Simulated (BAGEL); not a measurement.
# CH5BOS (SMILES COBS): HF/6-31G(d) (density fitting with qzvpp-jkfit, spherical functions)

Aim: the vertical ionisation energy of CH5BOS at HF/6-31G* (density fitting with qzvpp-jkfit, spherical functions), from 2 runs. 

The calculation is run with BAGEL 1.2.2.

1 further run of the same task is left out (set aside as unsound or not needed).

### 1 The molecule

The species is CH5BOS (9 atoms), meant as a singlet with charge 0. SMILES: `COBS`. The shape is that of a PBE0-D4/def2-TZVP optimisation. This is one conformer, not always the lowest.

Bond lengths: C1–O2 1.412 Å, O2–B3 1.343 Å, B3–S4 1.807 Å, C1–H5 1.094 Å, C1–H6 1.092 Å, C1–H7 1.092 Å, B3–H8 1.199 Å, S4–H9 1.341 Å. Some angles: C1–O2–B3 121.9°, O2–B3–S4 117.2°, O2–C1–H5 111.4°, O2–C1–H6 108.9°, O2–C1–H7 108.9°, O2–B3–H8 121.9°, S4–B3–H8 120.9°, B3–S4–H9 95.3°, H5–C1–H6 109.4°, H5–C1–H7 109.4°.

### 2 The energy at HF/6-31G(d) (density fitting with qzvpp-jkfit, spherical functions)

input.json reads:

```json
{ "bagel": [

{
  "title": "molecule",
  "basis": "6-31gs.json",
  "df_basis": "qzvpp-jkfit",
  "angstrom": true,
  "geometry": [
    { "atom": "C", "xyz": [    0.569500,    0.756200,   -1.208400 ] },
    { "atom": "O", "xyz": [    0.058000,    0.724300,    0.107400 ] },
    { "atom": "B", "xyz": [   -0.311900,   -0.424400,    0.697800 ] },
    { "atom": "S", "xyz": [   -0.950000,   -0.317900,    2.384900 ] },
    { "atom": "H", "xyz": [    0.616800,   -0.246400,   -1.642400 ] },
    { "atom": "H", "xyz": [   -0.075000,    1.387200,   -1.823700 ] },
    { "atom": "H", "xyz": [    1.571200,    1.190000,   -1.188400 ] },
    { "atom": "H", "xyz": [   -0.226000,   -1.480600,    0.136800 ] },
    { "atom": "H", "xyz": [   -1.164300,   -1.634700,    2.518700 ] }
  ]
},
{ "title": "hf" },
{ "title": "print", "file": "orbitals.molden", "orbitals": true }

]}
```

The basis set 6-31G* is read from a file made from the Basis Set Exchange's data (not shown).

On the command line:

```bash
$ BAGEL_NUM_THREADS=1 BAGEL input.json > input.out
```

Standard output:

```text
* using 1 threads per process

  ===============================================================
  ===============================================================

  *** Geometry ***

  { "atom" : "C", "xyz" : [      1.076199,      1.429011,     -2.283545 ] },
  { "atom" : "O", "xyz" : [      0.109604,      1.368729,      0.202957 ] },
  { "atom" : "B", "xyz" : [     -0.589406,     -0.802000,      1.318651 ] },
  { "atom" : "S", "xyz" : [     -1.795240,     -0.600744,      4.506808 ] },
  { "atom" : "H", "xyz" : [      1.165583,     -0.465629,     -3.103686 ] },
  { "atom" : "H", "xyz" : [     -0.141729,      2.621428,     -3.446294 ] },
  { "atom" : "H", "xyz" : [      2.969138,      2.248774,     -2.245751 ] },
  { "atom" : "H", "xyz" : [     -0.427078,     -2.797929,      0.258515 ] },
  { "atom" : "H", "xyz" : [     -2.200208,     -3.089135,      4.759653 ] },

  Number of auxiliary basis functions:      445

  Since a DF basis is specified, we compute 2- and 3-index integrals:
    o Being stored without compression. Storage requirement is 0.017 GB

  Number of basis functions:       70
  Number of electrons      :       40

    * METHOD: MOLECULE                             0.14

  *** RHF ***

  === Nuclear Repulsion ===
   144.3856322443

      * DIIS with orbital gradients will be used.

  === RHF iteration (6-31gs.json) ===
      0       -537.74837003          0.01951034           0.03
      1       -537.84779192          0.01248459           0.03
      2       -537.89457478          0.00190648           0.03
      3       -537.89639534          0.00029802           0.03
      4       -537.89645080          0.00008625           0.03
      5       -537.89645849          0.00002315           0.03
      6       -537.89645917          0.00000788           0.02
      7       -537.89645925          0.00000251           0.02
      8       -537.89645925          0.00000090           0.02
      9       -537.89645925          0.00000024           0.02
     10       -537.89645925          0.00000007           0.03
     11       -537.89645925          0.00000002           0.03
     12       -537.89645925          0.00000001           0.03
    * SCF iteration converged.

    * Permanent dipole moment:
           (   -0.297987,     0.450538,     0.916393) a.u.

    * METHOD: HF                                   0.42

    * METHOD: PRINT                                0.01

  ===============================================================
```

Run time: 0.72 s. Hardware: 1 thread of Intel Xeon 6975P-C (Granite Rapids), shared host; peak memory 0.093 GiB.

### 3 The doublet cation, same level

calc.json reads:

```json
{ "bagel": [

{
  "title": "molecule",
  "basis": "6-31gs.json",
  "df_basis": "qzvpp-jkfit",
  "angstrom": "true",
  "geometry": [
    { "atom": "C", "xyz": [       0.569500,       0.756200,      -1.208400 ] },
    { "atom": "O", "xyz": [       0.058000,       0.724300,       0.107400 ] },
    { "atom": "B", "xyz": [      -0.311900,      -0.424400,       0.697800 ] },
    { "atom": "S", "xyz": [      -0.950000,      -0.317900,       2.384900 ] },
    { "atom": "H", "xyz": [       0.616800,      -0.246400,      -1.642400 ] },
    { "atom": "H", "xyz": [      -0.075000,       1.387200,      -1.823700 ] },
    { "atom": "H", "xyz": [       1.571200,       1.190000,      -1.188400 ] },
    { "atom": "H", "xyz": [      -0.226000,      -1.480600,       0.136800 ] },
    { "atom": "H", "xyz": [      -1.164300,      -1.634700,       2.518700 ] }
  ]
},

{
  "title": "uhf",
  "charge": 1,
  "nopen": 1
},

{
  "title": "print",
  "file": "orbitals.molden",
  "orbitals": "true"
}

]}
```

The basis set 6-31G* is read from a file made from the Basis Set Exchange's data (not shown).

On the command line:

```bash
$ BAGEL_NUM_THREADS=1 BAGEL calc.json > calc.out
```

Standard output:

```text
* using 1 threads per process

  ===============================================================
  ===============================================================

  *** Geometry ***

  { "atom" : "C", "xyz" : [      1.076199,      1.429011,     -2.283545 ] },
  { "atom" : "O", "xyz" : [      0.109604,      1.368729,      0.202957 ] },
  { "atom" : "B", "xyz" : [     -0.589406,     -0.802000,      1.318651 ] },
  { "atom" : "S", "xyz" : [     -1.795240,     -0.600744,      4.506808 ] },
  { "atom" : "H", "xyz" : [      1.165583,     -0.465629,     -3.103686 ] },
  { "atom" : "H", "xyz" : [     -0.141729,      2.621428,     -3.446294 ] },
  { "atom" : "H", "xyz" : [      2.969138,      2.248774,     -2.245751 ] },
  { "atom" : "H", "xyz" : [     -0.427078,     -2.797929,      0.258515 ] },
  { "atom" : "H", "xyz" : [     -2.200208,     -3.089135,      4.759653 ] },

  Number of auxiliary basis functions:      445

  Since a DF basis is specified, we compute 2- and 3-index integrals:
    o Being stored without compression. Storage requirement is 0.017 GB

  Number of basis functions:       70
  Number of electrons      :       40

    * METHOD: MOLECULE                             0.13

  *** Open-shell HF ***

  === Nuclear Repulsion ===
   144.3856322443

      * DIIS with orbital gradients will be used.

  === UHF iteration (6-31gs.json) ===
      0       -537.38586869          0.04054418           0.05
      1       -537.50039001          0.02894262           0.05
      2       -537.53450403          0.02099752           0.05
      3       -537.56801615          0.00133375           0.05
      4       -537.56873833          0.00033506           0.05
      5       -537.56881167          0.00012306           0.05
      6       -537.56883045          0.00004209           0.05
      7       -537.56883404          0.00001327           0.05
      8       -537.56883477          0.00000449           0.05
      9       -537.56883504          0.00000150           0.05
     10       -537.56883512          0.00000083           0.05
     11       -537.56883516          0.00000070           0.05
     12       -537.56883517          0.00000056           0.05
     13       -537.56883519          0.00000043           0.05
     14       -537.56883519          0.00000021           0.05
     15       -537.56883519          0.00000008           0.05
     16       -537.56883519          0.00000003           0.05
     17       -537.56883519          0.00000001           0.05
     18       -537.56883519          0.00000001           0.05
    * SCF iteration converged.

    * S^2 (UHF) is 0.7667

    * Permanent dipole moment:
           (    0.481461,     1.156189,    -0.876834) a.u.

    * METHOD: UHF                                  1.06

    * METHOD: PRINT                                0.01

  ===============================================================
```

It took 1.4 s on 1 thread of Intel Xeon 6975P-C (Granite Rapids), shared host; peak memory 0.095 GiB.

### 4 What came out

Level: HF/6-31G* (density fitting with qzvpp-jkfit, spherical functions).

| quantity | value |
| --- | --- |
| singlet CH5BOS: total energy | -537.89646 Eh |
| singlet CH5BOS: dipole moment | 2.70 D |
| singlet CH5BOS: HOMO energy | -10.26 eV |
| singlet CH5BOS: LUMO energy | 4.25 eV |
| singlet CH5BOS: HOMO–LUMO gap | 14.51 eV |
| doublet cation: total energy | -537.56884 Eh |
| doublet cation: ⟨S²⟩ | 0.767 |
| vertical ionisation energy (to the doublet cation) | 8.915 eV |

What this shows: Removing an electron at fixed nuclei costs 8.92 eV (860 kJ/mol). The negative HOMO energy of the first species, 10.26 eV, lies 1.35 eV above that difference.
